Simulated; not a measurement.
# PbSe2: how the settings move a single-point run, part 2 of 2

Question: which choices in the input matter for PbSe2? The cell is built on a prototype (CdCl2 type) and needn't be the phase found in nature.

Reference level DFT, PBEsol, plane waves, PAW. The steps go on from the part before.

## Step 6: Variant: mixing.beta 0.05

Contents of input.yaml:

```yaml
crystal:
  lattice:
    - [2.0150468105, 1.1633878185, 5.7137171054]
    - [-2.0150468105, 1.1633878185, 5.7137171054]
    - [0.0, -2.3267756369, 5.7137171054]
  atoms:
    - { symbol: Pb, position: [0.0, 0.0, 0.0] }
    - { symbol: Se, position: [0.2362761241, 0.2362761241, 0.2362761241] }
    - { symbol: Se, position: [0.7637238759, 0.7637238759, 0.7637238759] }
kpoints:
  mp_grid: { grid: [6, 6, 6] }
hamiltonian:
  xc: pbesol
scf:
  occupations: { method: fermi_dirac, width: 0.02 }
  n_extra_bands: 4
  mixing: { beta: 0.05 }
  max_iter: 54
output:
  forces: true
  stress: true
  eigenvalues: true
```

Launch:

```
dft run input.yaml --threads 4 --pin off --max-ram 3686MiB --backend cpu --events-out ev --progress --plain --runs-dir out
```

The log of the run, cut to the lines that bear on the results:

```text
Warning: RAYON_NUM_THREADS=4 ignored (pool sized by the plan → 4); use --threads N
[...]
scf.n_extra_bands = 4 over 23 filled bands (N_el = 46.0): the run solves 27 bands
[...]
Pseudopotentials: kind: paw
Pseudopotential: Pb, paw, valence charge 14, recommended cutoff 420 eV (normal), Pb.paw
Pseudopotential: Se, paw, valence charge 16, recommended cutoff 420 eV (normal), Se.paw
Functional definition: PBEsol
[...]
Crystal: 3 atoms, lattice volume = 80.367 Å³
Basis set: ecut = 420 eV, 1585 PW (Γ), FFT grids on a1−a3, a2−a3, a3, exchange–correlation on 54×54×90 points (8 copies of the dense FFT grid, shifted against one another)
Bands: 27, of which v1, the nominal top of the filled ones, is band 23 counted from 1 (22 counted from 0)
Symmetry: 12 space group operations
Space group: R-3m (ITA 166), of the structure as read, at distance tolerance 4.3e-5 Å
k-points: 32 of 216
[...]
SCF iter   1: F=—  HF=-22603.491046 eV  |F-HF|=—  |Δ(HF+E_count)|=         —  Δρ=2.70e-3  dr2=6.17e-3  ethr=1.77e-3  ⟨swp⟩=6.6  Hψ=3632  notcnv=0
[...]
SCF iter   9: F=-22603.488513 eV  HF=-22603.488513 eV  |F-HF|=7.49e-10  |Δ(HF+E_count)|=   1.52e-8  Δρ=1.70e-6  dr2=2.90e-9  ethr=1.51e-10  ⟨swp⟩=2.3  Hψ=3344  notcnv=0
[...]
SCF converged after 9 iterations
Free energy (F): -22603.488513 eV
[...]
E sigma→0 (E₀):  -22603.486583 eV
Entropy (-TS):   -0.003860 eV (-1.287 meV/atom)
Fermi energy:    8.282367 eV
[...]
--- Forces (eV/Å), atoms counted from 1 ---
  atom   1  Pb    -0.00000000     0.00000000     0.00000000
  atom   2  Se     0.00000000    -0.00000000    -0.24497371
  atom   3  Se    -0.00000000     0.00000000     0.24497371
[...]
--- Stress (GPa, compression-positive) ---
       -0.375891       0.000000       0.000000
        0.000000      -0.375891      -0.000000
        0.000000      -0.000000      -0.851099
  P = ⅓ Tr σ = -0.5343 GPa (-5.343 kbar)
--- Band table (eV; the first three rows and the last of 32) ---
[... band rows left out ...]
[...]
```

Run time: 6.1 s. Hardware: 4 threads of an x86-64 CPU, shared host; peak memory 0.44 GiB.

Same state: the changed mixing leaves the energy within 0.5 meV/atom. Cost: 9 SCF cycles against 6.

## Step 7: Changed: n_extra_bands 1

Contents of input.yaml:

```yaml
crystal:
  lattice:
    - [2.0150468105, 1.1633878185, 5.7137171054]
    - [-2.0150468105, 1.1633878185, 5.7137171054]
    - [0.0, -2.3267756369, 5.7137171054]
  atoms:
    - { symbol: Pb, position: [0.0, 0.0, 0.0] }
    - { symbol: Se, position: [0.2362761241, 0.2362761241, 0.2362761241] }
    - { symbol: Se, position: [0.7637238759, 0.7637238759, 0.7637238759] }
kpoints:
  mp_grid: { grid: [6, 6, 6] }
hamiltonian:
  xc: pbesol
scf:
  occupations: { method: fermi_dirac, width: 0.02 }
  n_extra_bands: 1
output:
  forces: true
  stress: true
  eigenvalues: true
```

Launch:

```
dft run input.yaml --threads 4 --pin off --max-ram 3686MiB --backend cpu --events-out ev --progress --plain --runs-dir out
```

The log of the run, cut to the lines that bear on the results:

```text
Warning: RAYON_NUM_THREADS=4 ignored (pool sized by the plan → 4); use --threads N
[...]
scf.n_extra_bands = 1 over 23 filled bands (N_el = 46.0): the run solves 24 bands
[...]
Pseudopotentials: kind: paw
Pseudopotential: Pb, paw, valence charge 14, recommended cutoff 420 eV (normal), Pb.paw
Pseudopotential: Se, paw, valence charge 16, recommended cutoff 420 eV (normal), Se.paw
Functional definition: PBEsol
[...]
Crystal: 3 atoms, lattice volume = 80.367 Å³
Basis set: ecut = 420 eV, 1585 PW (Γ), FFT grids on a1−a3, a2−a3, a3, exchange–correlation on 54×54×90 points (8 copies of the dense FFT grid, shifted against one another)
Bands: 24, of which v1, the nominal top of the filled ones, is band 23 counted from 1 (22 counted from 0)
Symmetry: 12 space group operations
Space group: R-3m (ITA 166), of the structure as read, at distance tolerance 4.3e-5 Å
k-points: 32 of 216
[...]
SCF iter   1: F=—  HF=-22603.491341 eV  |F-HF|=—  |Δ(HF+E_count)|=         —  Δρ=2.70e-3  dr2=6.25e-3  ethr=1.77e-3  ⟨swp⟩=6.2  Hψ=3153  notcnv=0
[...]
SCF iter   6: F=-22603.488513 eV  HF=-22603.488513 eV  |F-HF|=2.61e-8  |Δ(HF+E_count)|=   3.70e-7  Δρ=7.76e-6  dr2=6.75e-8  ethr=2.17e-10  ⟨swp⟩=3.2  Hψ=3412  notcnv=0
[...]
SCF converged after 6 iterations
Free energy (F): -22603.488513 eV
[...]
E sigma→0 (E₀):  -22603.486583 eV
Entropy (-TS):   -0.003860 eV (-1.287 meV/atom)
Fermi energy:    8.282508 eV
[...]
--- Forces (eV/Å), atoms counted from 1 ---
  atom   1  Pb    -0.00000000     0.00000000     0.00000000
  atom   2  Se     0.00000000    -0.00000000    -0.24503774
  atom   3  Se    -0.00000000     0.00000000     0.24503774
[...]
--- Stress (GPa, compression-positive) ---
       -0.375784       0.000000       0.000000
        0.000000      -0.375784      -0.000000
        0.000000      -0.000000      -0.850899
  P = ⅓ Tr σ = -0.5342 GPa (-5.342 kbar)
--- Band table (eV; the first three rows and the last of 32) ---
[... band rows left out ...]
[...]
```

Wall time 5.1 s (4 threads of an x86-64 CPU, shared host); peak memory 0.44 GiB.

Energy and cycle count are those of the reference, so the change (band count) left the result and the number of cycles as they were.

## Step 8: A further run, with the input changed

Contents of input.yaml:

```yaml
crystal:
  lattice:
    - [2.0150468105, 1.1633878185, 5.7137171054]
    - [-2.0150468105, 1.1633878185, 5.7137171054]
    - [0.0, -2.3267756369, 5.7137171054]
  atoms:
    - { symbol: Pb, position: [0.0, 0.0, 0.0] }
    - { symbol: Se, position: [0.2362761241, 0.2362761241, 0.2362761241] }
    - { symbol: Se, position: [0.7637238759, 0.7637238759, 0.7637238759] }
kpoints:
  mp_grid: { grid: [6, 6, 6] }
hamiltonian:
  xc: pbesol
scf:
  occupations: { method: fermi_dirac, width: 0.02 }
  n_extra_bands: 4
  convergence: { dr2_threshold: 0.0001 }
  max_iter: 54
output:
  forces: true
  stress: true
  eigenvalues: true
```

Launch:

```
dft run input.yaml --threads 4 --pin off --max-ram 3686MiB --backend cpu --events-out ev --progress --plain --runs-dir out
```

The log of the run, cut to the lines that bear on the results:

```text
Warning: scf.convergence.dr2_threshold = 1e-4 eV is looser than this run's default, which is 1e-7 eV or tighter. The error in the forces grows as the threshold's square root, so leave the key out unless less accurate forces are enough
Warning: output.stress: scf.convergence.dr2_threshold = 1e-4 eV is looser than the 3e-10 eV advised for a printed stress (1e-10 eV for each atom of the cell: 3). What an SCF threshold leaves in a stress goes as its square root, and in the free energy as the threshold itself, and one [...]
Warning: RAYON_NUM_THREADS=4 ignored (pool sized by the plan → 4); use --threads N
[...]
scf.n_extra_bands = 4 over 23 filled bands (N_el = 46.0): the run solves 27 bands
[...]
Pseudopotentials: kind: paw
Pseudopotential: Pb, paw, valence charge 14, recommended cutoff 420 eV (normal), Pb.paw
Pseudopotential: Se, paw, valence charge 16, recommended cutoff 420 eV (normal), Se.paw
Functional definition: PBEsol
[...]
Crystal: 3 atoms, lattice volume = 80.367 Å³
Basis set: ecut = 420 eV, 1585 PW (Γ), FFT grids on a1−a3, a2−a3, a3, exchange–correlation on 54×54×90 points (8 copies of the dense FFT grid, shifted against one another)
Bands: 27, of which v1, the nominal top of the filled ones, is band 23 counted from 1 (22 counted from 0)
Symmetry: 12 space group operations
Space group: R-3m (ITA 166), of the structure as read, at distance tolerance 4.3e-5 Å
k-points: 32 of 216
[...]
SCF iter   1: F=—  HF=-22603.491046 eV  |F-HF|=—  |Δ(HF+E_count)|=         —  Δρ=2.70e-3  dr2=6.17e-3  ethr=1.77e-3  ⟨swp⟩=6.6  Hψ=3632  notcnv=0
[...]
SCF iter   6: F=-22603.488513 eV  HF=-22603.488513 eV  |F-HF|=1.59e-8  |Δ(HF+E_count)|=   2.55e-7  Δρ=8.23e-6  dr2=7.11e-8  ethr=3.22e-9  ⟨swp⟩=1.9  Hψ=2275  notcnv=0
[...]
SCF converged after 6 iterations
Free energy (F): -22603.488513 eV
[...]
E sigma→0 (E₀):  -22603.486583 eV
Entropy (-TS):   -0.003860 eV (-1.287 meV/atom)
Fermi energy:    8.282504 eV
[...]
--- Forces (eV/Å), atoms counted from 1 ---
  atom   1  Pb    -0.00000000     0.00000000     0.00000000
  atom   2  Se     0.00000000    -0.00000000    -0.24501952
  atom   3  Se    -0.00000000     0.00000000     0.24501952
[...]
--- Stress (GPa, compression-positive) ---
       -0.376032       0.000000       0.000000
        0.000000      -0.376032      -0.000000
        0.000000      -0.000000      -0.851080
  P = ⅓ Tr σ = -0.5344 GPa (-5.344 kbar)
--- Band table (eV; the first three rows and the last of 32) ---
[... band rows left out ...]
[...]
```

Run time: 5.5 s. Hardware: 4 threads of an x86-64 CPU, shared host; peak memory 0.44 GiB.

## Step 9: Checking the result

This run ends as converged, with warnings (force scf threshold loose, stress scf threshold loose). Its log warns: «scf.convergence.dr2_threshold = 1e-4 eV is looser than this run's default, which is 1e-7 eV or tighter. The error in the forces grows as the threshold's square root ...»

The threshold asked is loose, but the program put off the close and ended at dr2 = 7.1e-8, so little accuracy was lost here.

The way back: delete scf.convergence.dr2_threshold (the default then holds).

Energy and cycle count are those of the reference, so the change (convergence setting) left the result and the number of cycles as they were.

## Step 10: All runs together

What follows sums up all 2 parts.

| run | ending | energy change | pressure (GPa) | gap (eV) | force (eV/Å) | cycles | time |
| --- | --- | --- | --- | --- | --- | --- | --- |
| reference | converged | 0 | -0.5 | 0.00 | 0.25 | 6 | 4.9 s |
| 1: mp_grid.grid [2, 2, 2] | converged | +256.9 meV/atom | 3.8 | 0.00 | 1.04 | 7 | 2.6 s |
| 2: n_extra_bands 24 | converged | 0.0 meV/atom | -0.5 | 0.00 | 0.24 | 6 | 6.3 s |
| 3: ecutwfc 200 | converged | +3.73 eV/atom | -0.3 | 0.00 | 0.38 | 8 | 4.4 s |
| 4: mixing.beta 0.05 | converged | 0.0 meV/atom | -0.5 | 0.00 | 0.24 | 9 | 6.1 s |
| 5: n_extra_bands 1 | converged | 0.0 meV/atom | -0.5 | 0.00 | 0.25 | 6 | 5.1 s |
| 6: dr2_threshold 0.0001 | converged | 0.0 meV/atom | -0.5 | 0.00 | 0.25 | 6 | 5.5 s |

Residual by cycle in the longest SCF loop of each run; runs are numbered as in the table. The quantity is the density residual dr2, in eV.

| cycle | reference | run 1 | run 2 | run 3 | run 4 | run 5 | run 6 |
| --- | --- | --- | --- | --- | --- | --- | --- |
| 1 | 0.00617 | 0.0677 | 0.00596 | 0.848 | 0.00617 | 0.00625 | 0.00617 |
| 2 | 3.9e-4 | 0.0157 | 3.9e-4 | 0.424 | 0.00582 | 3.6e-4 | 3.9e-4 |
| 3 | 1.4e-4 | 0.00141 | 1.5e-4 | 0.00279 | 0.00132 | 1.4e-4 | 1.4e-4 |
| 4 | 2.3e-5 | 2.3e-4 | 1.5e-5 | 1.6e-4 | 7.8e-4 | 2.5e-5 | 2.3e-5 |
| 5 | 1.5e-6 | 1.4e-5 | 8.5e-7 | 2.5e-5 | 4.6e-4 | 1.6e-6 | 1.5e-6 |
| 6 | 7.1e-8 | 8.2e-7 | 5.1e-8 | 7.5e-7 | 1.6e-4 | 6.8e-8 | 7.1e-8 |
| 7 | - | 2.8e-8 | - | 1.2e-7 | 1.1e-6 | - | - |
| 8 | - | - | - | 5.6e-9 | 7.0e-8 | - | - |
| 9 | - | - | - | - | 2.9e-9 | - | - |

**Reading.** Of the converged runs whose energies compare with the reference's, «ecutwfc 200» moves the energy most (+3.73 eV/atom). Semilocal functionals close small gaps, so the missing gap need not be the real solid's. Run 3 ran under the cutoff that the potentials recommend, as the log warns, so basis error is mixed into its values, and swamps them where the cutoff is far short. Of the variants the dearest is «n_extra_bands 24» (6.3 s), the cheapest «mp_grid.grid [2, 2, 2]» (2.6 s), on a shared host.
